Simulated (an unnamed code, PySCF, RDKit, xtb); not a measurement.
# MoH3SO3F: ranking a sample of isomers, part 2 of 2

Which of a sample of isomers of MoH3SO3F is the most stable in the gas at 298.15 K, and what are its properties? The sample is small against all isomers, and the most stable one of this formula need not be in it. One structure proposed beforehand is put among the starts (marked given), to see whether the search confirms or beats it.

xtb, the unnamed code and PySCF; isolated molecules. The steps go on from the part before.

## Step 12: Free energies and the winner

Energies in kcal/mol from c301c; G adds the thermal terms to the CCSD(T)/def2-SVP + MP2/def2-TZVPP - MP2/def2-SVP energy. The columns left of the relaxed level are at the tight-binding geometries.

```csv
label,SMILES,spin,HF/STO-3G,r2SCAN-D4/def2-SVP,PBE0-D4/def2-SVP,HF/def2-SVP,MP2/def2-SVP,CCSD(T)/def2-SVP + MP2/def2-TZVPP - MP2/def2-SVP,G,share at equilibrium,T1
c301c,[OH][Mo]([OH])([OH])([F])=[S],singlet,0.0,0.0,0.0,0.0,0.0,0.0,0.0,100.0 %,0.024
c202,[OH][Mo]([OH])([OH])([F])[S] ‡,triplet,21.5,59.8,32.8,-10.7,59.4,37.8,37.1,< 0.1 %,0.024
```

‡ marks the bonded skeleton alone, with all bonds drawn single: no Lewis structure was assigned that passes a check against the bond lengths.

Lowest found: c301c, `[OH][Mo]([OH])([OH])([F])=[S]`, a singlet. Bond lengths: F1–Mo2 1.924 Å, Mo2–O3 1.870 Å, Mo2–O4 1.870 Å, Mo2–O5 1.842 Å, Mo2–S6 2.091 Å, O3–H7 0.967 Å, O4–H8 0.967 Å, O5–H9 0.964 Å. Some angles: F1–Mo2–O3 79.5°, F1–Mo2–O4 79.5°, F1–Mo2–O5 151.1°, F1–Mo2–S6 103.6°, O3–Mo2–O4 143.4°, O3–Mo2–O5 92.1°, O3–Mo2–S6 106.9°, O4–Mo2–O5 92.1°, O4–Mo2–S6 106.9°, O5–Mo2–S6 105.3°.

```xyz
9

F    -1.3078    1.6843    2.5579
Mo   -0.9152    0.9401    0.8274
O    -2.6986    1.4474    0.5850
O     0.7736    1.5760    1.3174
O    -0.5445    1.1375   -0.9658
S    -0.9108   -1.1229    1.1684
H    -3.1578    1.8159    1.3523
H     0.8572    1.9652    2.1987
H    -0.3744    0.4995   -1.6681
```

## Step 13: Density, orbitals and dipole (PBE0/def2-SVPD)

The input, input.yaml:

```yaml
crystal:
  periodic: [false, false, false]
  atoms:
    - symbol: F
      position_ang: [-1.307827, 1.684308, 2.557876]
    - symbol: Mo
      position_ang: [-0.915206, 0.940112, 0.827387]
    - symbol: O
      position_ang: [-2.698613, 1.447399, 0.585042]
    - symbol: O
      position_ang: [0.773586, 1.575979, 1.317364]
    - symbol: O
      position_ang: [-0.544493, 1.137463, -0.965770]
    - symbol: S
      position_ang: [-0.910805, -1.122917, 1.168378]
    - symbol: H
      position_ang: [-3.157762, 1.815936, 1.352281]
    - symbol: H
      position_ang: [0.857224, 1.965185, 2.198731]
    - symbol: H
      position_ang: [-0.374412, 0.499549, -1.668077]
basis:
  gaussian:
    orbitals: def2-SVPD
hamiltonian:
  xc: pbe0
output:
  forces: true
  orbitals: {seedname: orbitals}
```

Started as:

```
dft run input.yaml --threads 2 --pin off --max-ram 5220MiB --events-out events.jsonl --progress --plain --runs-dir runs
```

Log, shortened:

```text
Warning: RAYON_NUM_THREADS=2 ignored (pool sized by the plan → 2); use --threads N
Functional definition: PBE0
  name "PBE0"
[...]
1549 factors; their error is unknown
[...]
mean field -21579.86711388 eV, -793.0454890757 hartree, gradient 5.7e-5 eV, S^2 0.000000; 0 other end points of the search recorded, 0 dependent functions left out
[...]
reference -21579.86715716 eV, -793.0454906664 hartree; 33, 33 occupied and 144, 144 virtual orbitals, 1549 factors
Total energy: -21579.86715716 eV, -793.0454906664 hartree
Atom 0 at    -1.307827     1.684308     2.557876 Å, force    -0.054168     0.104064     0.238526 eV/Å
Atom 1 at    -0.915206     0.940112     0.827387 Å, force     0.015802    -0.233013    -0.030586 eV/Å
Atom 2 at    -2.698613     1.447399     0.585042 Å, force    -0.159738     0.079197     0.102191 eV/Å
Atom 3 at     0.773586     1.575979     1.317364 Å, force     0.098918     0.088886     0.156340 eV/Å
Atom 4 at    -0.544493     1.137463    -0.965770 Å, force     0.067955    -0.029940    -0.319297 eV/Å
Atom 5 at    -0.910805    -1.122917     1.168378 Å, force     0.004925    -0.034251    -0.018262 eV/Å
Atom 6 at    -3.157762     1.815936     1.352281 Å, force     0.046232    -0.021421    -0.114261 eV/Å
Atom 7 at     0.857224     1.965185     2.198731 Å, force     0.005032    -0.023128    -0.122824 eV/Å
Atom 8 at    -0.374412     0.499549    -1.668077 Å, force    -0.024958     0.069605     0.108173 eV/Å
Dipole moment:     0.042094    -0.027326    -0.195829 e Å
```

It took 7.2 s on 2 threads of Arm Neoverse V2, shared host; peak memory 0.53 GiB.

## Step 14: Electronic excitations (TD-PBE0/def2-SVPD)

An in-house driver calls PySCF's response routines at TD-PBE0/def2-SVPD; it has no typed input.

Log:

```text
coarse grid: 42744 points
cycle   1  E = -792.6539768210  dE = -7.305e+00  |g| = 1.433e+00  |ddm| = 4.953e+00
cycle   2  E = -790.3872887198  dE =  2.267e+00  |g| = 3.654e+00  |ddm| = 3.983e+00
cycle   3  E = -792.9423499280  dE = -2.555e+00  |g| = 6.451e-01  |ddm| = 3.331e+00
cycle   4  E = -792.9663150765  dE = -2.397e-02  |g| = 5.493e-01  |ddm| = 1.323e+00
cycle   5  E = -793.0357589757  dE = -6.944e-02  |g| = 1.843e-01  |ddm| = 7.807e-01
cycle   6  E = -793.0450447753  dE = -9.286e-03  |g| = 4.512e-02  |ddm| = 2.547e-01
cycle   7  E = -793.0454089631  dE = -3.642e-04  |g| = 1.548e-02  |ddm| = 4.957e-02
cycle   8  E = -793.0454527188  dE = -4.376e-05  |g| = 4.943e-03  |ddm| = 1.964e-02
cycle   9  E = -793.0454577253  dE = -5.007e-06  |g| = 2.126e-03  |ddm| = 6.044e-03
final grid: 87496 points
cycle  10  E = -793.0455271452  dE =  3.949e-06  |g| = 4.938e-03  |ddm| = 8.246e-03
cycle  11  E = -793.0454978386  dE =  2.931e-05  |g| = 1.237e-02  |ddm| = 1.573e-02
cycle  12  E = -793.0455304595  dE = -3.262e-05  |g| = 2.768e-03  |ddm| = 1.299e-02
cycle  13  E = -793.0455323027  dE = -1.843e-06  |g| = 1.935e-04  |ddm| = 2.840e-03
cycle  14  E = -793.0455323099  dE = -7.203e-09  |g| = 5.420e-05  |ddm| = 2.294e-04
cycle  15  E = -793.0455323106  dE = -7.069e-10  |g| = 1.014e-05  |ddm| = 6.982e-05
converged SCF energy = -793.0455323106

Static polarisability (au): isotropic 78.544, principal 71.181 73.324 91.128

Singlet excitations
state   eV       nm        f      main configurations
  1   3.1048    399.3   0.00008   H->L+1 0.97
  2   3.1479    393.9   0.00204   H->L 0.97
  3   3.5514    349.1   0.00021   H-1->L 0.98
  4   3.9754    311.9   0.00130   H-1->L+1 0.50, H->L+2 0.42
  5   4.4214    280.4   0.00042   H-3->L 0.81, H-1->L+2 0.16
  6   4.5477    272.6   0.00045   H-1->L+2 0.78, H-3->L 0.14
  7   4.6117    268.8   0.00011   H-2->L+1 0.96
  8   4.6451    266.9   0.00579   H-3->L+1 0.77, H-2->L 0.15

Triplet excitations (Tamm-Dancoff, eV): 2.7246 2.7804 2.9145
```

The roots found:

```csv
excited state,energy (eV),strength
1,3.105,0.0001
2,3.148,0.0020
3,3.551,0.0002
4,3.975,0.0013
5,4.421,0.0004
6,4.548,0.0004
7,4.612,0.0001
8,4.645,0.0058
```

## Step 15: The cation at the same geometry (PBE0/def2-SVPD)

The input, input.yaml:

```yaml
crystal:
  periodic: [false, false, false]
  atoms:
    - {symbol: F, position_ang: [-1.307827, 1.684308, 2.557876]}
    - {symbol: Mo, position_ang: [-0.915206, 0.940112, 0.827387]}
    - {symbol: O, position_ang: [-2.698613, 1.447399, 0.585042]}
    - {symbol: O, position_ang: [0.773586, 1.575979, 1.317364]}
    - {symbol: O, position_ang: [-0.544493, 1.137463, -0.965770]}
    - {symbol: S, position_ang: [-0.910805, -1.122917, 1.168378]}
    - {symbol: H, position_ang: [-3.157762, 1.815936, 1.352281]}
    - {symbol: H, position_ang: [0.857224, 1.965185, 2.198731]}
    - {symbol: H, position_ang: [-0.374412, 0.499549, -1.668077]}
basis:
  gaussian:
    orbitals: def2-SVPD
magnetization:
  spin_polarized: true
  initial_magnetization: 1
total_charge: 1
hamiltonian:
  xc: {name: PBE0}
```

Started as:

```
dft run input.yaml --threads 2 --pin off --max-ram 5220MiB --events-out events.jsonl --progress --plain --runs-dir runs
```

Log:

```text
Warning: RAYON_NUM_THREADS=2 ignored (pool sized by the plan → 2); use --threads N
[... 2 set-up lines as earlier in the session ...]
  parameter a = 0.25
  parameter kappa = 0.804
  parameter beta = 0.06672455060314922
  exchange = (1 - a)*pbe_x(kappa = kappa, mu = beta*pi^2/3) + a*exact_x
  correlation = pbe_c(beta = beta)
1549 factors; their error is unknown
mean field evaluation 1: about -21540.9341 eV, gradient 8.6e1 eV
mean field evaluation 2: about -21265.9804 eV, gradient 2.4e2 eV
mean field evaluation 4: about -21557.4588 eV, gradient 5.2e1 eV
mean field evaluation 8: about -21569.5975 eV, gradient 4.5e-1 eV
mean field evaluation 16: about -21569.7452 eV, gradient 1.4e-2 eV
mean field evaluation 32: about -21569.7452 eV, gradient 2.6e-5 eV
mean field -21569.74518409 eV, -792.6735150170 hartree, gradient 8.4e-6 eV, S^2 0.772381; 4 other end points of the search recorded, 0 dependent functions left out
reference -21569.74523439 eV, -792.6735168652 hartree; 33, 32 occupied and 144, 145 virtual orbitals, 1549 factors
Total energy: -21569.74523439 eV, -792.6735168652 hartree
```

It took 19 s on 2 threads of Arm Neoverse V2, shared host; peak memory 0.71 GiB.

Difference from the parent: 10.12 eV.

## Step 16: The anion at the same geometry (PBE0/def2-SVPD)

The input, input.yaml:

```yaml
crystal:
  periodic: [false, false, false]
  atoms:
    - symbol: F
      position_ang: [-1.307827, 1.684308, 2.557876]
    - symbol: Mo
      position_ang: [-0.915206, 0.940112, 0.827387]
    - symbol: O
      position_ang: [-2.698613, 1.447399, 0.585042]
    - symbol: O
      position_ang: [0.773586, 1.575979, 1.317364]
    - symbol: O
      position_ang: [-0.544493, 1.137463, -0.965770]
    - symbol: S
      position_ang: [-0.910805, -1.122917, 1.168378]
    - symbol: H
      position_ang: [-3.157762, 1.815936, 1.352281]
    - symbol: H
      position_ang: [0.857224, 1.965185, 2.198731]
    - symbol: H
      position_ang: [-0.374412, 0.499549, -1.668077]
basis:
  gaussian:
    orbitals: def2-SVPD
total_charge: -1
magnetization:
  spin_polarized: true
  initial_magnetization: 1
hamiltonian:
  xc: pbe0
scf:
  lower_state_search: "off"
```

Started as:

```
dft run input.yaml --threads 2 --pin off --max-ram 5220MiB --events-out events.jsonl --progress --plain --runs-dir runs
```

Log, shortened:

```text
Warning: RAYON_NUM_THREADS=2 ignored (pool sized by the plan → 2); use --threads N
[... 2 set-up lines as earlier in the session ...]
[...]
1549 factors; their error is unknown
[...]
mean field -21581.70204059 eV, -793.1129213886 hartree, gradient 6.1e-6 eV, S^2 0.757283; 0 other end points of the search recorded, 0 dependent functions left out
reference -21581.70207886 eV, -793.1129227950 hartree; 34, 33 occupied and 143, 144 virtual orbitals, 1549 factors
Total energy: -21581.70207886 eV, -793.1129227950 hartree
Checks for a lower state left out: stability, starts, cluster_reference, orbital_swaps, neighbouring_geometries, increment
```

Run time: 9.9 s. Hardware: 2 threads of Arm Neoverse V2, shared host; peak memory 0.61 GiB.

Parent less the species with the added electron: 1.83 eV.

## Step 17: The triplet at the same geometry (PBE0/def2-SVPD)

input.yaml, as its differences from that of step 16:

```diff
@@ -1 +1,4 @@
+basis:
+  gaussian:
+    orbitals: def2-SVPD
 crystal:
@@ -21,12 +24,6 @@
       position_ang: [-0.374412, 0.499549, -1.668077]
-basis:
-  gaussian:
-    orbitals: def2-SVPD
-total_charge: -1
 magnetization:
   spin_polarized: true
-  initial_magnetization: 1
+  initial_magnetization: 2
 hamiltonian:
-  xc: pbe0
-scf:
-  lower_state_search: "off"
+  xc: {name: PBE0}
```

Started as:

```
dft run input.yaml --threads 2 --pin off --max-ram 5220MiB --events-out events.jsonl --progress --plain --runs-dir runs
```

Log, shortened:

```text
Warning: RAYON_NUM_THREADS=2 ignored (pool sized by the plan → 2); use --threads N
[... 7 set-up lines as earlier in the session ...]
1549 factors; their error is unknown
mean field evaluation 1: about -21560.7886 eV, gradient 6.7e1 eV
mean field evaluation 2: about -21413.5579 eV, gradient 1.9e2 eV
mean field evaluation 4: about -21575.8131 eV, gradient 1.7e1 eV
mean field evaluation 8: about -21577.1195 eV, gradient 3.4e-1 eV
mean field evaluation 16: about -21577.2748 eV, gradient 4.7e-2 eV
mean field evaluation 32: about -21577.2749 eV, gradient 4.0e-3 eV
mean field evaluation 64: about -21576.8011 eV, gradient 4.9e0 eV
mean field -21577.27487613 eV, -792.9502260955 hartree, gradient 4.7e-6 eV, S^2 2.009827; 6 other end points of the search recorded, 0 dependent functions left out
reference -21577.27491972 eV, -792.9502276976 hartree; 34, 32 occupied and 143, 145 virtual orbitals, 1549 factors
Total energy: -21577.27491972 eV, -792.9502276976 hartree
```

It took 51 s on 2 threads of Arm Neoverse V2, shared host; peak memory 0.94 GiB.

It lies 2.59 eV above the singlet.

## Step 18: Summary of results

This closing draws on all 2 parts.

| quantity | value |
| --- | --- |
| lowest structure found | [OH][Mo]([OH])([OH])([F])=[S], singlet |
| next finalist | [OH][Mo]([OH])([OH])([F])[S] ‡, triplet, 37.1 kcal/mol higher in G |
| share at equilibrium, among the finalists | 100.0 % |
| funnel | 10 starts, 2 minima at GFN2-xTB, 2 screening runs, 2 relaxed, 2 ranked |
| dipole moment (PBE0/def2-SVPD) | 0.97 D |
| HOMO energy (PBE0/def2-SVPD) | -8.19 eV |
| LUMO energy (PBE0/def2-SVPD) | -3.50 eV |
| HOMO–LUMO gap (PBE0/def2-SVPD) | 4.69 eV |
| lowest excitation (TD-PBE0/def2-SVPD) | 3.10 eV (f = 0.000) |
| lowest triplet excitation, same level, Tamm-Dancoff | 2.72 eV |
| vertical ionisation energy | 10.12 eV |
| vertical electron affinity | 1.83 eV |
| vertical triplet less singlet | +2.59 eV |

In words: The search ends on `[OH][Mo]([OH])([OH])([F])=[S]`. Among the finalists first place is clear (37.1 kcal/mol); structures outside the list aren't covered. HF/STO-3G, r2SCAN-D4/def2-SVP, PBE0-D4/def2-SVP and MP2/def2-SVP already put its bonding pattern lowest among the structures in one piece; HF/def2-SVP favours the triplet [OH][Mo]([OH])([OH])([F])[S] ‡. Spin-orbit coupling, which matters for elements this heavy, is left out. The structure proposed beforehand is the winner. Lowest found is not proven lowest: the search is finite, and each finalist counts with one conformer. Only 1 drawn pattern was tried, so whole families of isomers are missing, and the result ranks this sample alone.

‡ marks the bonded skeleton alone, with all bonds drawn single: no Lewis structure was assigned that passes a check against the bond lengths.
